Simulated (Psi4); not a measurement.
**BCl2F (dichlorofluoroborane): SCAN/def2-TZVPD (density fitting, sweep point 5)**

Aim: the vertical ionisation energy of BCl2F (dichlorofluoroborane) at SCAN/def2-TZVPD (density fitting, sweep point 5), from 2 runs. 

The calculation is run with Psi4 1.11.

4 further runs of the same task are left out: 4 set aside as unsound or not needed.

### Step 1. The structure to begin with

BCl2F has 4 atoms, charge 0, and is taken as a singlet. SMILES: `FB(Cl)Cl`. The shape is that of a PBE0-D4/def2-TZVP optimisation.

Bond lengths: F1–B2 1.310 Å, B2–Cl3 1.739 Å, B2–Cl4 1.739 Å. Angles: F1–B2–Cl3 119.3°, F1–B2–Cl4 119.3°, Cl3–B2–Cl4 121.5°.

### Step 2. A single-point energy at SCAN/def2-TZVPD (density fitting, sweep point 5)

Contents of job.in:

```
memory 1.6 GB

molecule system {
  0 1
  F      0.21612798    -2.20213565    -1.47623515
  B      0.01494773    -0.15233082    -0.10212080
  Cl    -2.92820622     0.70634183     1.07982730
  Cl     2.69713051     1.64810574     0.49852865
  units bohr
  symmetry c1
}

set {
  puream true
  scf_type df
  dft_radial_points 75
  dft_spherical_points 302
}

e_tot, wfn = energy("scan/def2-TZVPD", return_wfn=True)
```

Run with:

```sh
psi4 -i job.in -o job.out -n 1
```

job.out:

```text
[...]
  Running in c1 symmetry.
[...]
  Nuclear repulsion =  181.669072837694472
[...]
  Multiplicity = 1
[...]
  Nalpha       = 24
  Nbeta        = 24
[...]
    Number of basis functions: 169
[...]
   @DF-RKS iter   1: -1045.26381262777522   -9.08102e-02   3.48713e-03 DIIS/ADIIS
[...]
   @DF-RKS iter   9: -1045.37440041919263   -2.47942e-08   1.64541e-07 DIIS
[...]
    Orbital Energies [Eh]
    ---------------------
    Doubly Occupied:
       1A   -101.278159     2A   -101.278157     3A    -24.542153
       4A     -9.417234     5A     -9.417234     6A     -7.154042
       7A     -7.154040     8A     -7.148768     9A     -7.148768
      10A     -7.146264    11A     -7.146264    12A     -6.789104
      13A     -1.218947    14A     -0.843727    15A     -0.813503
      16A     -0.550371    17A     -0.476526    18A     -0.470485
      19A     -0.462101    20A     -0.378960    21A     -0.356186
      22A     -0.340567    23A     -0.327189    24A     -0.307169
[...]
  @DF-RKS Final Energy: -1045.37440041919263
   => Energetics <=
    Nuclear Repulsion Energy =            181.6690728376944719
    One-Electron Energy =               -1804.7185623817513260
    Two-Electron Energy =                 648.8419728058042892
    DFT Exchange-Correlation Energy =     -71.1668836809400744
    Empirical Dispersion Energy =           0.0000000000000000
    VV10 Nonlocal Energy =                  0.0000000000000000
    Total Energy =                      -1045.3744004191926251
[...]
 Multipole Moments:
 ------------------------------------------------------------------------------------
     Multipole            Electronic (a.u.)      Nuclear  (a.u.)        Total (a.u.)
 ------------------------------------------------------------------------------------
 L = 1.  Multiply by 2.5417464519 to convert [e a0] to [Debye]
 Dipole X            :          0.0710209           -0.0786930           -0.0076720
 Dipole Y            :         -0.7236547            0.8018151            0.0781604
 Dipole Z            :         -0.4851206            0.5375133            0.0523928
 Magnitude           :                                                    0.0944082
[...]
```

It took 14 s on 1 thread of Intel Xeon at 2.70GHz, shared host; peak memory 1.2 GiB.

### Step 3. The doublet cation

Contents of calc.dat:

```
memory 1600 MB

molecule {
  1 2
  F      0.21612798    -2.20213565    -1.47623515
  B      0.01494773    -0.15233082    -0.10212080
  Cl    -2.92820622     0.70634183     1.07982730
  Cl     2.69713051     1.64810574     0.49852865
  units au
  symmetry c1
}

set {
  reference            uks
  puream               true
  scf_type             df
  dft_radial_points    75
  dft_spherical_points 302
  maxiter              100
}

E, wfn = energy('scan/def2-TZVPD', return_wfn=True)
print_variables()
```

Run with:

```sh
psi4 calc.dat calc.out -n 1
```

calc.out:

```text
[...]
  Running in c1 symmetry.
[...]
  Nuclear repulsion =  181.669072837694472
[...]
  Multiplicity = 2
[...]
  Nalpha       = 24
  Nbeta        = 23
[...]
    Number of basis functions: 169
[...]
   @DF-UKS iter   1: -1044.86236215533631    3.10640e-01   2.99941e-03 DIIS/ADIIS
[...]
   @DF-UKS iter  11: -1044.94412499004784   -9.27241e-08   2.78168e-07 DIIS
[...]
   @S^2 Observed:                7.545783060E-01
[...]
    Orbital Energies [Eh]
    ---------------------
    Alpha Occupied:
       1A   -101.577991     2A   -101.577989     3A    -24.772627
       4A     -9.712438     5A     -9.712438     6A     -7.450862
       7A     -7.450862     8A     -7.447117     9A     -7.447116
      10A     -7.441011    11A     -7.441011    12A     -7.037266
      13A     -1.443710    14A     -1.127331    15A     -1.099275
      16A     -0.782300    17A     -0.730526    18A     -0.722865
      19A     -0.686198    20A     -0.628964    21A     -0.628513
      22A     -0.610641    23A     -0.601939    24A     -0.590695
    Alpha Virtual:
      25A     -0.304164    26A     -0.227747    27A     -0.165992
[...]
  @DF-UKS Final Energy: -1044.94412499004784
   => Energetics <=
    Nuclear Repulsion Energy =            181.6690728376944719
    One-Electron Energy =               -1791.7740419960105100
    Two-Electron Energy =                 635.9638988641929700
    DFT Exchange-Correlation Energy =     -70.8030546959248852
    Empirical Dispersion Energy =           0.0000000000000000
    VV10 Nonlocal Energy =                  0.0000000000000000
    Total Energy =                      -1044.9441249900478397
[...]
 Multipole Moments:
 ------------------------------------------------------------------------------------
     Multipole            Electronic (a.u.)      Nuclear  (a.u.)        Total (a.u.)
 ------------------------------------------------------------------------------------
 L = 1.  Multiply by 2.5417464519 to convert [e a0] to [Debye]
 Dipole X            :          0.0288741           -0.0786930           -0.0498189
 Dipole Y            :         -0.2942263            0.8018151            0.5075888
 Dipole Z            :         -0.1972459            0.5375133            0.3402674
 Magnitude           :                                                    0.6131152
[...]
```

Run time: 26 s. Hardware: 1 thread of Intel Xeon at 2.70GHz, shared host; peak memory 1.2 GiB.

### Step 4. Summary of results

Level: SCAN/def2-TZVPD (density fitting, sweep point 5).

| quantity | value |
| --- | --- |
| singlet BCl2F: total energy | -1045.37440 Eh |
| singlet BCl2F: dipole moment | 0.24 D |
| singlet BCl2F: HOMO energy | -8.36 eV |
| singlet BCl2F: LUMO energy | -1.80 eV |
| singlet BCl2F: HOMO–LUMO gap | 6.56 eV |
| doublet cation: total energy | -1044.94412 Eh |
| doublet cation: HOMO energy (highest over α and β) | -15.87 eV |
| doublet cation: LUMO energy (lowest over α and β) | -14.96 eV |
| doublet cation: ⟨S²⟩ | 0.755 |
| vertical ionisation energy (to the doublet cation) | 11.708 eV |

**Reading.** Removing an electron at fixed nuclei costs 11.71 eV (1130 kJ/mol). −ε(HOMO) before ionisation, 8.36 eV, is 3.35 eV below this ionisation energy.
